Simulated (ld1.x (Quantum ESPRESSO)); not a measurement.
**Ytterbium: generating and testing a TM potential**

Aim: build the potential from the settings below, then test how well it stands in for the atom: other configurations, scattering, ghost states and the plane-wave cutoff that it needs.

Program: ld1.x (Quantum ESPRESSO) 7.5. Reference atom: PBE, scalar-relativistic, spherical and spin-unpolarised. All values are calculated.

### Step 1. The atom and the settings

Typed settings, in words:

```json
{
 "element": "ytterbium (Yb, Z = 70)",
 "type": "norm-conserving Troullier–Martins (Kleinman–Bylander form)",
 "frozen core": "[Xe]",
 "valence charge": "16",
 "reference configuration": "4f13 5d1 6s2 6p0",
 "partial waves": "6s (bound): rc 2.40 bohr; 5d (bound): rc 2.90 bohr; 4f (bound): rc 1.25 bohr; 6p (bound, empty): rc 4.20 bohr",
 "local potential": "the p channel",
 "core correction": "Bessel-smoothed model core inside 0.80 bohr"
}
```

The nodes and maxima of the atom's own shells, from an earlier all-electron run, set the scale for the radii.

All-electron outer shells of the reference configuration (PBE, scalar-relativistic, ld1.x):

| shell | level (eV) | outermost node (bohr) | outermost maximum (bohr) |
| --- | --- | --- | --- |
| 5s | -59.34 | 0.58 | 1.07 |
| 5p | -31.02 | 0.62 | 1.22 |
| 4f | -9.61 | – | 0.48 |
| 6s | -4.57 | 1.44 | 3.12 |
| 5d | -1.86 | 0.70 | 1.85 |
| 6p | -1.34 | 1.76 | 4.32 |

### Step 2. Generating the potential

Contents of Yb.in:

```
 &input
   title='Yb', zed=70., rel=1, dft='PBE', iswitch=3,
   config='[Xe] 4f13 5d1 6s2 6p0',
   nld=4, rlderiv=4.55, eminld=-3.0, emaxld=5.0, deld=0.02
 /
 &inputp
   pseudotype=2, tm=.true., lloc=1,
   nlcc=.true., new_core_ps=.true., rcore=0.80,
   file_pseudopw='Yb.UPF', file_wfcaegen='ae.wfc', file_wfcncgen='nc.wfc', file_beta='beta', file_chi='chi'
 /
4
6S  1  0   2.00   0.00  2.40  2.40  0.0
5D  3  2   1.00   0.00  2.90  2.90  0.0
4F  4  3  13.00   0.00  1.25  1.25  0.0
6P  2  1   0.00   0.00  4.20  4.20  0.0
 &test
   configts(1)='4f13 5d1 6s2 6p0'
 /
```

The run is started by

```console
ld1.x < Yb.in > Yb.out
```

Output in Yb.out (without the banner and most projector matrices):

```text
     Program LD1 v.7.5
     --------------------------- All-electron run ----------------------------

     Yb
     scalar relativistic calculation

     atomic number is 70.00
     dft =PBE   lsd =0 sic =0 latt =0  beta=0.20 tr2=1.0E-14
     Exchange-correlation= PBE
                           (   1   4   3   4   0   0   0)
     mesh =1269 r(mesh) =  99.63413 a.u. xmin = -7.00 dx = 0.01250
     1 Ry =  13.60569312 eV, c = 137.03599908

     n l     nl                  e(Ry)          e(Ha)          e(eV)
     1 0     1S 1( 2.00)     -4501.9898     -2250.9949    -61252.6914
     2 0     2S 1( 2.00)      -763.1952      -381.5976    -10383.7998
     2 1     2P 1( 6.00)      -672.6237      -336.3119     -9151.5122
     3 0     3S 1( 2.00)      -172.4929       -86.2465     -2346.8857
     3 1     3P 1( 6.00)      -145.1964       -72.5982     -1975.4973
     4 0     4S 1( 2.00)       -34.3928       -17.1964      -467.9373
     4 1     4P 1( 6.00)       -25.4259       -12.7129      -345.9365
     3 2     3D 1(10.00)      -111.9848       -55.9924     -1523.6313
     5 0     5S 1( 2.00)        -4.3614        -2.1807       -59.3402
     5 1     5P 1( 6.00)        -2.2800        -1.1400       -31.0206
     4 2     4D 1(10.00)       -13.6277        -6.8139      -185.4145
     4 3     4F 1(13.00)        -0.7065        -0.3532        -9.6122
     5 2     5D 1( 1.00)        -0.1367        -0.0684        -1.8602
     6 0     6S 1( 2.00)        -0.3362        -0.1681        -4.5737
     6 1     6P 1( 0.00)        -0.0985        -0.0492        -1.3399

     final scf error:  5.9E-15 reached in  43 iterations

     Etot =  -28119.247771 Ry,  -14059.623885 Ha, -382581.856019 eV

     Ekin =   30648.239932 Ry,   15324.119966 Ha,  416990.547281 eV
     Encl =  -69189.898667 Ry,  -34594.949334 Ha, -941376.528475 eV
     Eh   =   11007.171217 Ry,    5503.585609 Ha,  149760.193735 eV
     Exc  =    -584.760254 Ry,    -292.380127 Ha,   -7956.068561 eV

     normalization and overlap integrals

     s(1S/1S) =  1.000000  <r> =   0.0197  <r2> =    0.0005  r(max) =   0.0123
     s(2S/2S) =  1.000000  <r> =   0.0833  <r2> =    0.0082  r(max) =   0.0708
     s(2P/2P) =  1.000000  <r> =   0.0741  <r2> =    0.0067  r(max) =   0.0572
     s(3S/3S) =  1.000000  <r> =   0.2167  <r2> =    0.0537  r(max) =   0.1997
     s(3P/3P) =  1.000000  <r> =   0.2162  <r2> =    0.0542  r(max) =   0.1972
     s(4S/4S) =  1.000000  <r> =   0.4875  <r2> =    0.2683  r(max) =   0.4557
     s(4P/4P) =  1.000000  <r> =   0.5176  <r2> =    0.3049  r(max) =   0.4790
     s(3D/3D) =  1.000000  <r> =   0.1961  <r2> =    0.0451  r(max) =   0.1595
     s(5S/5S) =  1.000000  <r> =   1.1919  <r2> =    1.6003  r(max) =   1.0661
     s(5P/5P) =  1.000000  <r> =   1.4158  <r2> =    2.2849  r(max) =   1.2232
     s(4D/4D) =  1.000000  <r> =   0.5585  <r2> =    0.3621  r(max) =   0.4912
     s(4F/4F) =  1.000000  <r> =   0.7408  <r2> =    0.7312  r(max) =   0.4790
     s(5D/5D) =  1.000000  <r> =   2.9074  <r2> =   10.8278  r(max) =   1.8478
     s(6S/6S) =  1.000000  <r> =   3.6914  <r2> =   15.5520  r(max) =   3.1237
     s(6P/6P) =  1.000000  <r> =   5.4270  <r2> =   34.2814  r(max) =   4.3232

     ------------------------ End of All-electron run ------------------------

     --------------------- Generating NC pseudopotential ---------------------

      Generating local pot.: lloc=1, matching radius rcloc =   4.2000

      Computing core charge for nlcc:

       r > 0.81 : true rho core
      Core charge pseudized with two Bessel functions
      Integrated core pseudo-charge :  27.60

      Wfc   6S  rcut= 2.402  Using Troullier-Martins method

      Wfc   5D  rcut= 2.934  Using Troullier-Martins method

      Wfc   4F  rcut= 1.254  Using Troullier-Martins method

     ------------------- End of pseudopotential generation -------------------

     [... the all-electron block is printed once more ...]


     Computing logarithmic derivative in   4.57348

       Warning: n=4, l=3 expected 0 nodes, found 1
       Setting wfc to zero for this iteration
       (This warning will only be printed once per wavefunction)

     Computing logarithmic derivative in   4.57348
     Computing the partial wave expansion
     R is outside the sphere for l=    0 j= 0.00
       no projector for channel:   1
     R is outside the sphere for l=    2 j= 0.00
     R is outside the sphere for l=    3 j= 0.00

     ---------------------- Testing the pseudopotential ----------------------

     Yb
     scalar relativistic calculation

     atomic number is 70.00   valence charge is 16.00
     dft =PBE   lsd =0 sic =0 latt =0  beta=0.20 tr2=1.0E-14
     mesh =1269 r(mesh) =  99.63413 xmin = -7.00 dx = 0.01250

     n l     nl             e AE (Ry)        e PS (Ry)    De AE-PS (Ry)
     4 3     4F   1(13.00)       -0.70649       -0.70644       -0.00005
     3 2     5D   1( 1.00)       -0.13672       -0.13671       -0.00001
     1 0     6S   1( 2.00)       -0.33616       -0.33615       -0.00000
     2 1     6P   1( 0.00)       -0.09848       -0.09848        0.00000

     eps = 1.7E-16  iter = 14

     Etot =  -28119.247771 Ry,  -14059.623885 Ha, -382581.856019 eV
     Etotps =  -314.644430 Ry,    -157.322215 Ha,   -4280.955558 eV

     Ekin =     481.263412 Ry,     240.631706 Ha,    6547.922290 eV
     Encl =    -401.892740 Ry,    -200.946370 Ha,   -5468.029287 eV
     Ehrt =     227.576758 Ry,     113.788379 Ha,    3096.339532 eV
     Ecxc =    -128.731833 Ry,     -64.365916 Ha,   -1751.485810 eV
     (Ecc =     -80.788507 Ry,     -40.394253 Ha,   -1099.183631 eV)
     Epseu=    -492.860027 Ry,    -246.430014 Ha,   -6705.702282 eV

     ---------------------- End of pseudopotential test ----------------------
```

Wall time 3 s (1 thread of Neoverse-V1, shared host). (Generation and the later configuration tests together.)

All-electron and pseudo partial waves u(r) = r·R(r), from the program's wave files:

```
r (bohr)    6s AE   6s PS
   0.210  -0.0632  0.0351
   0.420   0.1531  0.0680
   0.630  -0.0845  0.0971
   0.840  -0.2523  0.1219
   1.050  -0.2438  0.1447
   1.260  -0.1292  0.1700
   1.470   0.0232  0.2048
   1.680   0.1732  0.2559
   1.890   0.3023  0.3261
   2.100   0.4046  0.4072
   2.310   0.4804  0.4805
   2.520   0.5328  0.5328
   2.730   0.5655  0.5655
   2.940   0.5821  0.5821
   3.150   0.5856  0.5856
   3.360   0.5788  0.5788
   3.570   0.5637  0.5637
   3.780   0.5426  0.5426
   3.990   0.5170  0.5170
   4.200   0.4884  0.4884
   4.410   0.4581  0.4581
   4.620   0.4271  0.4271
   4.830   0.3960  0.3960
   5.040   0.3656  0.3656
   5.250   0.3362  0.3362
   5.460   0.3082  0.3082
```

### Step 3. Transferability test

Contents of Yb.test.in:

```
 &input
   title='Yb', zed=70., rel=1, dft='PBE', iswitch=2,
   config='[Xe] 4f13 5d1 6s2 6p0'
 /
 &test
   file_pseudo='Yb.UPF', nconf=8,
   configts(1)='4f13 5d1 6s2 6p0',
   configts(2)='4f14 5d0 6s2 6p0',
   configts(3)='4f14 5d0 6s1 6p0',
   configts(4)='4f14 5d0 6s0 6p0',
   configts(5)='4f14 5d1 6s0 6p0',
   configts(6)='4f13 5d0 6s2 6p0',
   configts(7)='4f14 5d0.5 6s1.5 6p0',
   configts(8)='4f14 5d0 6s0 6p2'
 /
```

The run is started by

```console
ld1.x < Yb.test.in > Yb.test.out
```

Yb.test.out, the pseudopotential blocks, each with the warnings that came before it:

```text
     Warning: n=4, l=3 expected 0 nodes, found 1
     ---------------------- Testing the pseudopotential ----------------------

     Yb
     scalar relativistic calculation

     atomic number is 70.00   valence charge is 16.00
     dft =PBE   lsd =0 sic =0 latt =0  beta=0.20 tr2=1.0E-14
     mesh =1269 r(mesh) =  99.63413 xmin = -7.00 dx = 0.01250

     n l     nl             e AE (Ry)        e PS (Ry)    De AE-PS (Ry)
     4 3     4F   1(13.00)       -0.70649       -0.70644       -0.00005
     3 2     5D   1( 1.00)       -0.13672       -0.13671       -0.00001
     1 0     6S   1( 2.00)       -0.33616       -0.33615       -0.00000
     2 1     6P   1( 0.00)       -0.09848       -0.09848        0.00000

     eps = 4.5E-15  iter = 12

     Etot =  -28119.247771 Ry,  -14059.623885 Ha, -382581.856019 eV
     Etotps =  -314.644430 Ry,    -157.322215 Ha,   -4280.955556 eV

     Ekin =     481.263410 Ry,     240.631705 Ha,    6547.922270 eV
     Encl =    -401.892739 Ry,    -200.946369 Ha,   -5468.029274 eV
     Ehrt =     227.576757 Ry,     113.788378 Ha,    3096.339516 eV
     Ecxc =    -128.731833 Ry,     -64.365916 Ha,   -1751.485808 eV
     (Ecc =     -80.788507 Ry,     -40.394253 Ha,   -1099.183631 eV)
     Epseu=    -492.860025 Ry,    -246.430013 Ha,   -6705.702259 eV

     ---------------------- End of pseudopotential test ----------------------

     BEWARE! Errors in PS-KS equations
     Warning: n=1, l=0 expected 0 nodes, found 1
     Warning: n=3, l=2 expected 0 nodes, found 4
     ---------------------- Testing the pseudopotential ----------------------

     Yb
     [...]
     n l     nl             e AE (Ry)        e PS (Ry)    De AE-PS (Ry)
     4 3     4F   1(14.00)       -0.22136       -0.01992       -0.20144  !
     3 2     5D   1( 0.00)       -0.04894       -0.04894        0.00000
     1 0     6S   1( 2.00)       -0.28800       -0.08562       -0.20238  !
     2 1     6P   1( 0.00)       -0.08127       -0.02438       -0.05689  !

     eps = 6.9E-28  iter =  7

     Etot =  -28119.618122 Ry,  -14059.809061 Ha, -382586.894904 eV
     Etotps =   -81.238655 Ry,     -40.619327 Ha,   -1105.308206 eV
     dEtot_ae =      -0.370351 Ry
     dEtot_ps =     233.405775 Ry,   Delta E=    -233.776126 Ry

     [...]
     ---------------------- End of pseudopotential test ----------------------

     ---------------------- Testing the pseudopotential ----------------------

     Yb
     [...]
     n l     nl             e AE (Ry)        e PS (Ry)    De AE-PS (Ry)
     4 3     4F   1(14.00)       -0.71593       -0.47736       -0.23857  !
     3 2     5D   1( 0.00)       -0.47471       -0.46099       -0.01372  !
     1 0     6S   1( 1.00)       -0.68165       -0.68792        0.00626  !
     2 1     6P   1( 0.00)       -0.40642       -0.41715        0.01073  !

     eps = 5.9E-15  iter = 11

     Etot =  -28119.138079 Ry,  -14059.569039 Ha, -382580.363581 eV
     Etotps =  -314.407106 Ry,    -157.203553 Ha,   -4277.726603 eV
     dEtot_ae =       0.109692 Ry
     dEtot_ps =       0.237324 Ry,   Delta E=      -0.127631 Ry

     [...]
     ---------------------- End of pseudopotential test ----------------------

     BEWARE! Errors in PS-KS equations
     ---------------------- Testing the pseudopotential ----------------------

     Yb
     [...]
     n l     nl             e AE (Ry)        e PS (Ry)    De AE-PS (Ry)
     4 3     4F   1(14.00)       -1.29606       -1.03798       -0.25809  !
     3 2     5D   1( 0.00)       -0.98342       -0.96340       -0.02001  !
     1 0     6S   1( 0.00)       -1.12126       -1.12728        0.00602  !
     2 1     6P   1( 0.00)       -0.76823       -0.78669        0.01846  !

     eps = 3.8E-15  iter = 13

     Etot =  -28118.238053 Ry,  -14059.119027 Ha, -382568.118113 eV
     Etotps =  -313.502365 Ry,    -156.751182 Ha,   -4265.416966 eV
     dEtot_ae =       1.009717 Ry
     dEtot_ps =       1.142065 Ry,   Delta E=      -0.132348 Ry

     [...]
     ---------------------- End of pseudopotential test ----------------------

     ---------------------- Testing the pseudopotential ----------------------

     Yb
     [...]
     n l     nl             e AE (Ry)        e PS (Ry)    De AE-PS (Ry)
     4 3     4F   1(14.00)       -0.61339       -0.37588       -0.23751  !
     3 2     5D   1( 1.00)       -0.41262       -0.40475       -0.00787  !
     1 0     6S   1( 0.00)       -0.63741       -0.64928        0.01187  !
     2 1     6P   1( 0.00)       -0.37818       -0.39375        0.01557  !

     eps = 8.2E-15  iter = 15

     Etot =  -28118.921872 Ry,  -14059.460936 Ha, -382577.421942 eV
     Etotps =  -314.170720 Ry,    -157.085360 Ha,   -4274.510400 eV
     dEtot_ae =       0.325899 Ry
     dEtot_ps =       0.473710 Ry,   Delta E=      -0.147812 Ry

     [...]
     ---------------------- End of pseudopotential test ----------------------

     ---------------------- Testing the pseudopotential ----------------------

     Yb
     [...]
     n l     nl             e AE (Ry)        e PS (Ry)    De AE-PS (Ry)
     4 3     4F   1(13.00)       -1.35653       -1.37883        0.02230  !
     3 2     5D   1( 0.00)       -0.68391       -0.68597        0.00206
     1 0     6S   1( 2.00)       -0.80325       -0.80344        0.00020
     2 1     6P   1( 0.00)       -0.48045       -0.47766       -0.00279

     eps = 6.4E-15  iter = 10

     Etot =  -28118.852446 Ry,  -14059.426223 Ha, -382576.477352 eV
     Etotps =  -314.247721 Ry,    -157.123861 Ha,   -4275.558063 eV
     dEtot_ae =       0.395325 Ry
     dEtot_ps =       0.396708 Ry,   Delta E=      -0.001384 Ry

     [...]
     ---------------------- End of pseudopotential test ----------------------

     BEWARE! Errors in PS-KS equations
     ---------------------- Testing the pseudopotential ----------------------

     Yb
     [...]
     n l     nl             e AE (Ry)        e PS (Ry)    De AE-PS (Ry)
     4 3     4F   1(14.00)       -0.21011       -0.01891       -0.19120  !
     3 2     5D   1( 0.50)       -0.04912       -0.00874       -0.04037  !
     1 0     6S   1( 1.50)       -0.28889       -0.28578       -0.00311
     2 1     6P   1( 0.00)       -0.08650       -0.02595       -0.06055  !

     eps = 6.3E-28  iter =  7

     Etot =  -28119.498494 Ry,  -14059.749247 Ha, -382585.267282 eV
     Etotps =   -81.486283 Ry,     -40.743142 Ha,   -1108.677362 eV
     dEtot_ae =      -0.250723 Ry
     dEtot_ps =     233.158147 Ry,   Delta E=    -233.408870 Ry

     [...]
     ---------------------- End of pseudopotential test ----------------------

     BEWARE! Errors in PS-KS equations
     ---------------------- Testing the pseudopotential ----------------------

     Yb
     [...]
     n l     nl             e AE (Ry)        e PS (Ry)    De AE-PS (Ry)
     4 3     4F   1(14.00)       -0.44305       -0.20780       -0.23524  !
     3 2     5D   1( 0.00)       -0.19968       -0.18290       -0.01679  !
     1 0     6S   1( 0.00)       -0.40886       -0.40937        0.00051
     2 1     6P   1( 2.00)       -0.17232       -0.17500        0.00269

     eps = 1.1E-15  iter = 23

     Etot =  -28119.174089 Ry,  -14059.587045 Ha, -382580.853531 eV
     Etotps =  -314.452278 Ry,    -157.226139 Ha,   -4278.341199 eV
     dEtot_ae =       0.073682 Ry
     dEtot_ps =       0.192152 Ry,   Delta E=      -0.118470 Ry

     [...]
     ---------------------- End of pseudopotential test ----------------------
```

4 tests gave no usable energy difference (4f14 5d0 6s2 6p0; 4f14 5d0 6s0 6p0; 4f14 5d0.5 6s1.5 6p0; 4f14 5d0 6s0 6p2).

Energies count from the reference configuration 4f13 5d1 6s2 6p0; the error is all-electron less pseudo.

| valence configuration | charge | ΔE all-electron (eV) | error AE − PS (meV) |
| --- | --- | --- | --- |
| 4f14 5d0 6s1 6p0 | +1 | 1.492 | -1737 |
| 4f14 5d1 6s0 6p0 | +1 | 4.434 | -2011 |
| 4f13 5d0 6s2 6p0 | +1 | 5.379 | -19 |

### Step 4. Scattering by logarithmic derivatives

Taken from the files of the generation run. The phase is arctan(r·u′/u) with u = r·R, unwrapped, with energies in Ry. A pole is an energy at which the radial function vanishes at the test radius. The pseudo phase is shifted by a multiple of π to meet the all-electron one at the reference energy. Levels narrower than the energy grid can be missing from the poles. The last column is the largest difference on the grid between −1 and +1 Ry.

| channel | radius (bohr) | reference (Ry) | poles AE | poles PS | window around the reference with phases within 0.05 rad (Ry) | largest difference near zero (rad) |
| --- | --- | --- | --- | --- | --- | --- |
| s | 4.57 | -0.34 | -0.02, 2.49 | -0.03, 1.67, 3.99 | below 0.5 | 0.490 |
| p | 4.57 | -0.10 | -2.27, 0.56, 3.30 | 0.54, 2.66 | -2.3 to 1.1 | 0.020 |
| d | 4.57 | -0.14 | -0.03, 1.71, 4.75 | -0.02, 2.10 | below 0.3 | 0.517 |
| f | 4.57 | -0.71 | -0.71, 1.42, 3.66 | -0.71, 1.87 | below 0.3 | 0.453 |

Phases (rad) along the scan:

```
E (Ry)    d AE    d PS    p AE     p PS
 -3.00   1.444   1.444   1.438   -1.703
 -2.52   1.432   1.432   1.424   -1.717
 -2.04   1.416   1.416  -1.734   -1.735
 -1.56   1.393   1.393  -1.763   -1.764
 -1.08   1.354   1.355  -1.814   -1.815
 -0.60   1.262   1.264  -1.946   -1.948
 -0.12  -1.169  -1.169  -3.142   -3.142
  0.36  -1.993  -1.940  -4.618   -4.623
  0.84  -4.045  -3.528  -4.805   -4.825
  1.32  -4.603  -4.507  -5.004   -5.169
  1.80  -4.731  -4.662  -6.568   -7.484
  2.28  -4.831  -4.737  -7.644   -7.777
  2.76  -5.066  -4.802  -7.784   -7.871
  3.24  -7.219  -4.904  -7.848   -7.957
  3.72  -7.702  -5.305  -7.897   -8.207
  4.20  -7.798  -7.391  -7.957  -10.587
  4.68  -7.848  -7.699  -8.088  -10.887
```

### Step 5. Plane-wave convergence, by spherical Bessel functions

A separate test, outside the generator: the pseudo-atom's Hamiltonian at the reference potential is diagonalised in spherical Bessel functions j_l(qr) that vanish at 20 bohr, with q² up to the cutoff.

All-electron valence levels (Ry): 6s -0.3362, 5d -0.1367, 4f -0.7065, 6p -0.0985. The lowest levels of each channel (Ry) by cutoff; the last column sums, over occupied levels, occupation times the distance from the level at 400 Ry. A positive value at high cutoff is not a bound level.

```
cutoff (Ry)     s #1     d #1     f #1     p #1  Σ f·Δε (mRy)
          8  -0.3284  -0.0371   0.0973  -0.0984       10561.9
         18  -0.3349  -0.1357   0.0973  -0.0984       10450.2
         35  -0.3360  -0.1367   0.0973  -0.0984       10447.1
         55  -0.3361  -0.1367   0.0972  -0.0984       10446.6
         90  -0.3362  -0.1367   0.0972  -0.0984       10446.6
        140  -0.3362  -0.1367   0.0971  -0.0984       10444.6
        230  -0.3362  -0.1367  -0.7002  -0.0984          79.8
        300  -0.3362  -0.1367  -0.7058  -0.0984           6.5
        400  -0.3362  -0.1367  -0.7063  -0.0984           0.0
```

The sum stays within 10 mRy from 300 Ry and within 1 mRy only somewhere over 300 Ry. The sum leaves out empty levels, which can need more. Ghost test: no level below the all-electron spectrum of its channel (s, d, f, p tested).

### Step 6. What came out

```
                                                quantity                                               value
               cutoffs for 10 and 1 mRy, occupied levels                              300 Ry and over 300 Ry
                                            bound ghosts                                          none found
                            largest test error (AE − PS)  -2011 meV, for 4f14 5d1 6s0 6p0 (4 tests unsolved)
largest phase difference near zero energy, channels read                                           0.517 rad
```

The worst unpolarised test, 4f14 5d1 6s0 6p0, is off by 2011 meV on 4.4 eV; by total energies transferability rates as poor. Of the tests 4 gave no usable energy difference, which is a warning in itself. The potential is very hard: the looser tolerance needs 300 Ry. The tighter tolerance needs over 300 Ry, and converged work needs a cutoff nearer that. The slowest occupied level is 4f: taken alone it needs 260 Ry to come within 1 mRy, against 21 Ry for 6s. The Bessel-basis test finds no level below the valence levels. Of the channels read, d scatters worst near zero energy, by up to 0.52 rad. The pseudo curves have a pole with no partner nearby in the atom's: s at 1.67 Ry. At positive energy that is a spurious or a displaced resonance.
